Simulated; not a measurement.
# YAgS2 (I-III-VI2 or I-V-VI2 ordering on rocksalt lattice): from bands to localised orbitals, part 2 of 4

Aim: build maximally localised Wannier functions for YAgS2 (I-III-VI2 or I-V-VI2 ordering on rocksalt lattice) from several sets of trial orbitals, and check spreads and centres, and how well the models interpolate the bands. The runs, in order: PBE, anion s p, 4×4×4; PBE, anion s p, 4×4×2; PBE, anion s p, 6×6×4; PBE, anion p, 4×4×4; PBE, metal d and anion p, 4×4×4; PBE, metal d, 4×4×4; r2SCAN, anion s p, 4×4×4; r2SCAN, metal d and anion p, disentangled, 4×4×4; r2SCAN, metal d and anion p, 4×4×4 (level, trial orbitals, Wannier mesh).

Plane waves, PAW. The steps go on from the part before.

### 5 PBE, anion p, 4×4×4

The input, input.yaml:

```yaml
crystal:
  lattice:
    - [3.9389632129, 0.0, 0.0]
    - [0.0, 3.9389632129, 0.0]
    - [0.0, 0.0, 5.4340929071]
  atoms:
    - { symbol: Ag, position: [0.0, 0.0, 0.0] }
    - { symbol: S, position: [0.0, 0.0, 0.5] }
    - { symbol: "Y", position: [0.5, 0.5, 0.5] }
    - { symbol: S, position: [0.5, 0.5, 0.0] }
kpoints:
  mp_grid: { grid: [6, 6, 4] }
  band_path:
    path:
      - [[0.0, 0.0, 0.0], [0.0, 0.5, 0.0], [0.5, 0.5, 0.0], [0.0, 0.0, 0.0], [0.0, 0.0, 0.5], [0.0, 0.5, 0.5], [0.5, 0.5, 0.5], [0.0, 0.0, 0.5]]
      - [[0.0, 0.5, 0.0], [0.0, 0.5, 0.5]]
      - [[0.5, 0.5, 0.0], [0.5, 0.5, 0.5]]
    npoints: 10
hamiltonian:
  xc: pbe
scf:
  occupations: { method: fermi_dirac, width: 0.02 }
  n_extra_bands: 6
output:
  forces: false
  stress: false
  eigenvalues: true
  wannier:
    kmesh: [4, 4, 4]
    projections: [{ species: S, l: p, shell: 3 }]
    minimise: true
    write_hr: true
    conv_tol: 1.0e-08
    max_iter: 3000
```

Started as:

```
> dft run input.yaml --threads 4 --pin off --max-ram 3686MiB --backend cpu --events-out ev --progress --plain --runs-dir out
```

Standard output:

```text
Warning: RAYON_NUM_THREADS=4 ignored (pool sized by the plan → 4); use --threads N
scf.n_extra_bands = 6 over 21 filled bands (N_el = 42.0): the run solves 27 bands
Engine: dft, aarch64-unknown-linux-gnu
Pseudopotentials: kind: paw
Pseudopotential: Ag, paw, valence charge 19, recommended cutoff 420 eV (normal), Ag.paw
Pseudopotential: S, paw, valence charge 6, recommended cutoff 420 eV (normal), S.paw
Pseudopotential: Y, paw, valence charge 11, recommended cutoff 420 eV (normal), Y.paw
Functional definition: PBE
  parameter kappa = 0.804
  parameter beta = 0.06672455060314922
  exchange = pbe_x(kappa = kappa, mu = beta*pi^2/3)
  correlation = pbe_c(beta = beta)
Crystal: 4 atoms, lattice volume = 84.312 Å³
Basis set: ecut = 420 eV, 1651 PW (Γ)
Bands: 27, of which v1, the nominal top of the filled ones, is band 21 counted from 1 (20 counted from 0)
Symmetry: 16 space group operations
Space group: P4/mmm (ITA 123), of the structure as read, at distance tolerance 4.4e-5 Å
k-points: 30 of 144
Non-local potential: Ag, projectors of the file, l = 0: 3, l = 1: 2, l = 2: 2, l = 3: 1
Non-local potential: S, projectors of the file, l = 0: 2, l = 1: 2, l = 2: 2
Non-local potential: Y, projectors of the file, l = 0: 3, l = 1: 2, l = 2: 2, l = 3: 1
PAW form: soft (Blöchl's): semilocal exchange-correlation on the pseudo side does not see the compensation charge
PAW one-centre angular grid: Ag, 590 points (default); XC on 64 Gauss nodes
PAW one-centre angular grid: S, 110 points (default); XC on 64 Gauss nodes
PAW one-centre angular grid: Y, 590 points (default); XC on 64 Gauss nodes
Initial density: superposition of atomic densities (neutral atoms: chi_scale 0, normalization atom), corrected by the library's trained network
Initial wavefunctions: pseudopotential atomic-orbital guess
Functional: x = pbe(κ = 0.804, μ = 0.2195149727645171), c = pbe(β = 0.06672455060314922)
SCF iter   1: F=—  HF=-13248.304897 eV  |F-HF|=—  |Δ(HF+E_count)|=         —  Δρ=1.62e-3  dr2=2.47e-3  ethr=1.77e-3  ⟨swp⟩=5.9  Hψ=3270  notcnv=0
preconditioner: auto → Kerker (q_TF=auto, 2.429 Å⁻¹)  [metal: Δε(μ)=0.020 eV  Ē_g=7.924 eV  σ=0.020 eV  W_gap=0.24  n_scr=20 (ndim 8)  ℏωp=20.6 eV  f_vac=0.000  D(μ)=3.35/eV (n_scr^D=28)]
SCF iter   2: F=—  HF=-13248.307140 eV  |F-HF|=—  |Δ(HF+E_count)|=   2.24e-3  Δρ=7.95e-4  dr2=5.33e-4  ethr=5.89e-6  ⟨swp⟩=2.7  Hψ=1607  notcnv=0  defer=13
SCF iter   3: F=—  HF=-13248.307225 eV  |F-HF|=—  |Δ(HF+E_count)|=   8.49e-5  Δρ=2.62e-4  dr2=8.33e-5  ethr=1.27e-6  ⟨swp⟩=2.1  Hψ=1074  notcnv=0  defer=13
SCF iter   4: F=—  HF=-13248.307205 eV  |F-HF|=—  |Δ(HF+E_count)|=   1.94e-5  Δρ=9.26e-5  dr2=1.32e-5  ethr=1.98e-7  ⟨swp⟩=2.2  Hψ=1099  notcnv=0  defer=13
SCF iter   5: F=—  HF=-13248.307204 eV  |F-HF|=—  |Δ(HF+E_count)|=   1.45e-6  Δρ=3.07e-5  dr2=1.32e-6  ethr=3.14e-8  ⟨swp⟩=2.4  Hψ=1239  notcnv=0  defer=13
SCF iter   6: F=-13248.307204 eV  HF=-13248.307204 eV  |F-HF|=1.81e-8  |Δ(HF+E_count)|=   5.12e-8  Δρ=8.32e-6  dr2=8.43e-8  ethr=2.38e-10  ⟨swp⟩=4.7  Hψ=2632  notcnv=0
SCF 1 converged in 6 iterations: F = -13248.307204 eV  dr2 = 8.43e-8
NSCF: frozen V_eff on 93 k-points
NSCF: frozen V_eff on 22 k-points
the Wannier pass solved 22 of the 64 points of its mesh, and has the states at the others by symmetry: states obtained by the crystal's operations at points that were solved too leave a residual of 3.21e-13 eV (read by the count's bands and the next), within 6.67e-6 eV
SCF converged after 6 iterations
Free energy (F): -13248.307204 eV
Harris-Foulkes:  -13248.307204 eV  (|F-HF|=1.81e-8)
Internal energy: -13248.302851 eV  (E = F + TS)
E sigma→0 (E₀):  -13248.305027 eV
Entropy (-TS):   -0.004353 eV (-1.088 meV/atom)
Fermi energy:    10.500444 eV
--- Per-component energies (eV) ---
  E_band       = -426.523110
  E_kinetic    = 1046.840600
  E_local      = -3975.527363  (includes V_loc(G=0)·N_el)
  E_nonlocal   = 188.499699
  E_hartree    = 1700.253934
  E_xc         = -553.097575
  E_vxc        = -609.714777  (∫ρ·V_xc dr)
  E_paw        = -7929.710819  (= ΣΔE_a)
  E_vpaw       = -477.138657  (= ΣTr[D̂ρ^β])
  E_aug_tail   = 0.000323  (compensation charges beyond the density's cutoff)
  E_ewald      = -3725.561649
  E_smearing   = -0.004353  (= −TS)
  E_closure    = -0.000000  (closes the sum)
  Σ components = -13248.307204   (vs F -13248.307204, Δ=0.00e0)
--- Band table (eV; the first three rows and the last of 30) ---
  k-point 0: bands = ["-80.6394", "-44.2052", "-44.1235", "-44.1235", "-32.9597", "-12.9341", "-12.9341", "-12.9148", "-3.3611", "-2.1659", "5.9048", "6.5516", "6.8316", "6.8316", "6.8680", "7.0011", "7.3706", "7.3706", "8.6875", "8.7405", "8.7405", "9.8310", "11.4182", "12.1050", "12.5683", "12.5683", "13.1532"]
  k-point 1: bands = ["-80.6394", "-44.2053", "-44.1235", "-44.1235", "-32.9596", "-12.9340", "-12.9340", "-12.9267", "-3.2612", "-2.1049", "5.3236", "6.5695", "6.6093", "6.6093", "6.7838", "6.8712", "7.6981", "7.6981", "8.3575", "8.5203", "8.5203", "9.8005", "12.0957", "12.4219", "13.0900", "13.0900", "13.1514"]
  k-point 2: bands = ["-80.6394", "-44.2053", "-44.1235", "-44.1235", "-32.9595", "-12.9386", "-12.9338", "-12.9338", "-3.1564", "-2.0438", "5.0093", "6.1432", "6.4722", "6.4722", "6.5877", "6.8744", "8.1291", "8.1291", "8.1351", "8.1351", "8.4165", "9.7695", "12.0864", "12.9979", "13.6788", "13.6788", "14.1344"]
  k-point 29: bands = ["-80.6394", "-44.2051", "-44.1247", "-44.1247", "-32.9451", "-13.0562", "-13.0562", "-12.9112", "-2.8329", "-1.5735", "5.2167", "5.7882", "5.7882", "6.4862", "6.4862", "6.6073", "7.2503", "7.4341", "7.5767", "7.5767", "8.3039", "12.6189", "12.6189", "13.6620", "14.0423", "14.3625", "14.3946"]
Wannier search: line search 1 of at most 3000: gauge-dependent spread (as the search counts it) 0.3198646 Å², largest recent change 3.9e-2 Å² and fall left 3.4e-5 Å² against conv_tol 1.0e-8 Å², 0 stops escaped
```

Wall time 2.6 s (4 threads of Arm Neoverse V2, shared host); peak memory 0.4 GiB.

wannier.win, as written (k points left out):

```
! dft wannier90 interface
! projections by site (counted from 0) and shell: 1 3P, 3 3P
! states of the run's bands (counted from 1): combinations of 11-21
! their least projectability: 0.7399
num_bands = 6
num_wann  = 6
num_iter  = 2000
conv_tol = 1e-8
conv_window = 5
guiding_centres = true
write_hr = true

begin unit_cell_cart
Ang
  3.9389632129  0.0  0.0
  0.0  3.9389632129  0.0
  0.0  0.0  5.4340929071
end unit_cell_cart

begin atoms_frac
Ag  0.0  0.0  0.0
S  0.0  0.0  0.5
Y  0.5  0.5  0.5
S  0.5  0.5  0.0
end atoms_frac

mp_grid = 4 4 4
```

wannier.win names the bands that the functions span: combinations of 11-21 (counted from 1; 21 are filled by count, though the bands overlap). Combinations are drawn from entangled bands, so such a model needn't follow any one band.

The head of wannier.spreads.toml:

```toml
omega_i_ang2 = 20.283307176284467
omega_d_ang2 = 0.00000000000000000000000000029075139867843427
omega_od_ang2 = 0.3198167129987312
omega_total_ang2 = 20.603123889283196
least_projectability = 0.7398922092324093
b_vectors_match_mmn = true
n_iter = 8
converged = true
rejected_fitted_steps = 0
```

The functions (centres in Å, on-site energies from the highest level of the last filled band):

```
n      x      y      z  spread (Å²)  on-site (eV)  nearest atoms  distance (Å)
1  0.000  0.000  2.717        3.481        -3.870             S2          0.00
2  0.000  0.000  2.717        2.855        -4.368             S2          0.00
3  0.000  0.000  2.717        2.855        -4.368             S2          0.00
4  1.969  1.969  0.000        3.120        -3.386             S4          0.00
5  1.969  1.969  0.000        4.146        -2.621             S4          0.00
6  1.969  1.969  0.000        4.146        -2.621             S4          0.00
```

The largest hoppings ⟨m, 0|H|n, R⟩, one of each Hermitian pair (signs follow the phases of the functions):

```
m  n       R  distance (Å)  t (eV)
5  5   1 0 0          3.94   0.637
6  6   0 1 0          3.94   0.637
4  4   0 0 1          5.43   0.499
1  5   0 0 1          3.89   0.403
5  1   1 1 0          3.89   0.403
6  1   0 1 0          3.89   0.403
6  1  1 0 -1          3.89   0.403
6  1  0 1 -1          3.89  -0.403
```

Interpolated bands at the corners of the path, eV from the highest level of the last filled band:

```
point     e1     e2     e3     e4     e5     e6
    Γ  -4.72  -3.26  -3.26  -1.94  -1.89  -1.89
    X  -5.60  -4.59  -4.40  -4.31  -2.03  -0.06
    M  -4.75  -4.75  -3.56  -2.94  -2.94  -2.44
    Γ  -4.72  -3.26  -3.26  -1.94  -1.89  -1.89
    Z  -4.58  -4.49  -2.56  -2.56  -2.49  -2.49
    R  -6.20  -5.83  -4.61  -4.10  -0.41  -0.18
    A  -4.14  -4.14  -4.02  -3.98  -3.98  -3.74
    Z  -4.58  -4.49  -2.56  -2.56  -2.49  -2.49
    X  -5.60  -4.59  -4.40  -4.31  -2.03  -0.06
    R  -6.20  -5.83  -4.61  -4.10  -0.41  -0.18
    M  -4.75  -4.75  -3.56  -2.94  -2.94  -2.44
    A  -4.14  -4.14  -4.02  -3.98  -3.98  -3.74
```

Along the path each interpolated band stays within 0.62, 0.34, 0.30, 0.71, 0.61, 0.68 eV of the nearest computed level, from the lowest band up.

### 6 PBE, metal d and anion p, 4×4×4

input.yaml, as its differences from that of step 5:

```diff
@@ -29,3 +29,6 @@
     kmesh: [4, 4, 4]
-    projections: [{ species: S, l: p, shell: 3 }]
+    projections:
+      - { species: Ag, l: d, shell: 4 }
+      - { species: "Y", l: d, shell: 4 }
+      - { species: S, l: p, shell: 3 }
     minimise: true
```

Started as:

```
> dft run input.yaml --threads 4 --pin off --max-ram 3686MiB --backend cpu --events-out ev --progress --plain --runs-dir out
```

Standard output:

```text
Warning: RAYON_NUM_THREADS=4 ignored (pool sized by the plan → 4); use --threads N
scf.n_extra_bands = 6 over 21 filled bands (N_el = 42.0): the run solves 27 bands
[... 10 set-up lines as earlier in the session ...]
Crystal: 4 atoms, lattice volume = 84.312 Å³
Basis set: ecut = 420 eV, 1651 PW (Γ)
Bands: 27, of which v1, the nominal top of the filled ones, is band 21 counted from 1 (20 counted from 0)
[... 2 set-up lines as earlier in the session ...]
k-points: 30 of 144
[... 10 set-up lines as earlier in the session ...]
SCF iter   1: F=—  HF=-13248.304897 eV  |F-HF|=—  |Δ(HF+E_count)|=         —  Δρ=1.62e-3  dr2=2.47e-3  ethr=1.77e-3  ⟨swp⟩=5.9  Hψ=3270  notcnv=0
preconditioner: auto → Kerker (q_TF=auto, 2.429 Å⁻¹)  [metal: Δε(μ)=0.020 eV  Ē_g=7.924 eV  σ=0.020 eV  W_gap=0.24  n_scr=20 (ndim 8)  ℏωp=20.6 eV  f_vac=0.000  D(μ)=3.35/eV (n_scr^D=28)]
SCF iter   2: F=—  HF=-13248.307140 eV  |F-HF|=—  |Δ(HF+E_count)|=   2.24e-3  Δρ=7.95e-4  dr2=5.33e-4  ethr=5.89e-6  ⟨swp⟩=2.7  Hψ=1607  notcnv=0  defer=13
SCF iter   3: F=—  HF=-13248.307225 eV  |F-HF|=—  |Δ(HF+E_count)|=   8.49e-5  Δρ=2.62e-4  dr2=8.33e-5  ethr=1.27e-6  ⟨swp⟩=2.1  Hψ=1074  notcnv=0  defer=13
SCF iter   4: F=—  HF=-13248.307205 eV  |F-HF|=—  |Δ(HF+E_count)|=   1.94e-5  Δρ=9.26e-5  dr2=1.32e-5  ethr=1.98e-7  ⟨swp⟩=2.2  Hψ=1099  notcnv=0  defer=13
SCF iter   5: F=—  HF=-13248.307204 eV  |F-HF|=—  |Δ(HF+E_count)|=   1.45e-6  Δρ=3.07e-5  dr2=1.32e-6  ethr=3.14e-8  ⟨swp⟩=2.4  Hψ=1239  notcnv=0  defer=13
SCF iter   6: F=-13248.307204 eV  HF=-13248.307204 eV  |F-HF|=1.81e-8  |Δ(HF+E_count)|=   5.12e-8  Δρ=8.32e-6  dr2=8.43e-8  ethr=2.38e-10  ⟨swp⟩=4.7  Hψ=2632  notcnv=0
SCF 1 converged in 6 iterations: F = -13248.307204 eV  dr2 = 8.43e-8
NSCF: frozen V_eff on 93 k-points
NSCF: frozen V_eff on 22 k-points
the Wannier pass solved 22 of the 64 points of its mesh, and has the states at the others by symmetry: states obtained by the crystal's operations at points that were solved too leave a residual of 3.21e-13 eV (read by the count's bands and the next), within 6.67e-6 eV
NSCF: frozen V_eff on 22 k-points
the Wannier pass solved 22 of the 64 points of its mesh, and has the states at the others by symmetry: states obtained by the crystal's operations at points that were solved too leave a residual of 3.61e-13 eV (read by the count's bands and the next), within 6.67e-6 eV
SCF converged after 6 iterations
Free energy (F): -13248.307204 eV
Harris-Foulkes:  -13248.307204 eV  (|F-HF|=1.81e-8)
Internal energy: -13248.302851 eV  (E = F + TS)
E sigma→0 (E₀):  -13248.305027 eV
Entropy (-TS):   -0.004353 eV (-1.088 meV/atom)
Fermi energy:    10.500444 eV
--- Per-component energies (eV) ---
  E_band       = -426.523110
  E_kinetic    = 1046.840600
  E_local      = -3975.527363  (includes V_loc(G=0)·N_el)
  E_nonlocal   = 188.499699
  E_hartree    = 1700.253934
  E_xc         = -553.097575
  E_vxc        = -609.714777  (∫ρ·V_xc dr)
  E_paw        = -7929.710819  (= ΣΔE_a)
  E_vpaw       = -477.138657  (= ΣTr[D̂ρ^β])
  E_aug_tail   = 0.000323  (compensation charges beyond the density's cutoff)
  E_ewald      = -3725.561649
  E_smearing   = -0.004353  (= −TS)
  E_closure    = -0.000000  (closes the sum)
  Σ components = -13248.307204   (vs F -13248.307204, Δ=0.00e0)
--- Band table (eV; the first three rows and the last of 30) ---
  k-point 0: bands = ["-80.6394", "-44.2052", "-44.1235", "-44.1235", "-32.9597", "-12.9341", "-12.9341", "-12.9148", "-3.3611", "-2.1659", "5.9048", "6.5516", "6.8316", "6.8316", "6.8680", "7.0011", "7.3706", "7.3706", "8.6875", "8.7405", "8.7405", "9.8310", "11.4182", "12.1050", "12.5683", "12.5683", "13.1532"]
  k-point 1: bands = ["-80.6394", "-44.2053", "-44.1235", "-44.1235", "-32.9596", "-12.9340", "-12.9340", "-12.9267", "-3.2612", "-2.1049", "5.3236", "6.5695", "6.6093", "6.6093", "6.7838", "6.8712", "7.6981", "7.6981", "8.3575", "8.5203", "8.5203", "9.8005", "12.0957", "12.4219", "13.0900", "13.0900", "13.1514"]
  k-point 2: bands = ["-80.6394", "-44.2053", "-44.1235", "-44.1235", "-32.9595", "-12.9386", "-12.9338", "-12.9338", "-3.1564", "-2.0438", "5.0093", "6.1432", "6.4722", "6.4722", "6.5877", "6.8744", "8.1291", "8.1291", "8.1351", "8.1351", "8.4165", "9.7695", "12.0864", "12.9979", "13.6788", "13.6788", "14.1344"]
  k-point 29: bands = ["-80.6394", "-44.2051", "-44.1247", "-44.1247", "-32.9451", "-13.0562", "-13.0562", "-12.9112", "-2.8329", "-1.5735", "5.2167", "5.7882", "5.7882", "6.4862", "6.4862", "6.6073", "7.2503", "7.4341", "7.5767", "7.5767", "8.3039", "12.6189", "12.6189", "13.6620", "14.0423", "14.3625", "14.3946"]
Wannier search: line search 1 of at most 3000: gauge-dependent spread (as the search counts it) 2.5118644 Å², largest recent change 5.2e-1 Å² and fall left 1.5e-3 Å² against conv_tol 1.0e-8 Å², 0 stops escaped
```

Run time: 4.3 s. Hardware: 4 threads of Arm Neoverse V2, shared host; peak memory 0.39 GiB.

wannier.win names the bands that the functions span: combinations of 11-30 (counted from 1; 21 are filled by count, though the bands overlap). Combinations are drawn from entangled bands, so such a model needn't follow any one band.

The head of wannier.spreads.toml:

```toml
omega_i_ang2 = 30.2820318722994
omega_d_ang2 = 0.0000000000000000000000000019152475462899016
omega_od_ang2 = 2.4932163983621365
omega_total_ang2 = 32.775248270661535
least_projectability = 0.390503108581737
b_vectors_match_mmn = true
n_iter = 22
converged = true
rejected_fitted_steps = 0
```

The functions (centres in Å, on-site energies from the highest level of the last filled band):

```
 n      x      y      z  spread (Å²)  on-site (eV)  nearest atoms  distance (Å)
 1  0.000  0.000  0.000        0.858        -3.466            Ag1          0.00
 2  0.000  0.000  0.000        0.720        -3.714            Ag1          0.00
 3  0.000  0.000  0.000        0.720        -3.714            Ag1          0.00
 4  0.000  0.000  0.000        0.716        -3.634            Ag1          0.00
 5  0.000  0.000  0.000        0.801        -3.386            Ag1          0.00
 6  1.969  1.969  2.717        4.435         2.687             Y3          0.00
 7  1.969  1.969  2.717        2.677         1.555             Y3          0.00
 8  1.969  1.969  2.717        2.677         1.555             Y3          0.00
 9  1.969  1.969  2.717        2.434         1.508             Y3          0.00
10  1.969  1.969  2.717        4.435         2.687             Y3          0.00
11  0.000  0.000  2.717        1.888        -3.492             S2          0.00
12  0.000  0.000  2.717        2.112        -3.355             S2          0.00
13  0.000  0.000  2.717        2.112        -3.355             S2          0.00
14  1.969  1.969  0.000        2.388        -2.813             S4          0.00
15  1.969  1.969  0.000        1.901        -2.786             S4          0.00
16  1.969  1.969  0.000        1.901        -2.786             S4          0.00
```

The largest hoppings ⟨m, 0|H|n, R⟩, one of each Hermitian pair (signs follow the phases of the functions):

```
 m   n      R  distance (Å)  t (eV)
 6  13  0 0 0          2.79   1.137
 6  13  1 1 0          2.79  -1.137
 6  12  1 1 0          2.79  -1.137
 6  12  0 0 0          2.79   1.137
10  12  0 1 0          2.79   1.137
10  12  1 0 0          2.79  -1.137
10  13  1 0 0          2.79   1.137
10  13  0 1 0          2.79  -1.137
```

Interpolated bands at the corners of the path, eV from the highest level of the last filled band (the lowest 8 left out):

```
point     e9    e10    e11    e12   e13   e14   e15   e16
    Γ  -1.94  -1.89  -1.89  -0.80  1.48  1.94  1.94  2.52
    X  -2.74  -2.00   0.00   2.14  2.23  2.73  3.16  6.15
    M  -2.94  -2.94  -2.44   0.66  0.66  2.73  3.50  3.72
    Γ  -1.94  -1.89  -1.89  -0.80  1.48  1.94  1.94  2.52
    Z  -2.49  -2.49  -2.21  -0.86  1.46  2.37  3.05  3.05
    R  -2.92  -0.31  -0.08   2.85  3.01  3.46  6.17  6.71
    A  -3.05  -3.05  -2.31   1.99  1.99  3.03  3.42  3.73
    Z  -2.49  -2.49  -2.21  -0.86  1.46  2.37  3.05  3.05
    X  -2.74  -2.00   0.00   2.14  2.23  2.73  3.16  6.15
    R  -2.92  -0.31  -0.08   2.85  3.01  3.46  6.17  6.71
    M  -2.94  -2.94  -2.44   0.66  0.66  2.73  3.50  3.72
    A  -3.05  -3.05  -2.31   1.99  1.99  3.03  3.42  3.73
```

Along the path each interpolated band stays within 0.03, 0.06, 0.09, 0.04, 0.03, 0.04, 0.03, 0.04, 0.05, 0.08, 0.04, 0.28 and so on, 1.89 at most for the rest, eV of the nearest computed level, from the lowest band up.

Misses of an eV or more mean that the model does not follow those bands.

(Part 2 of 4 ends here.)
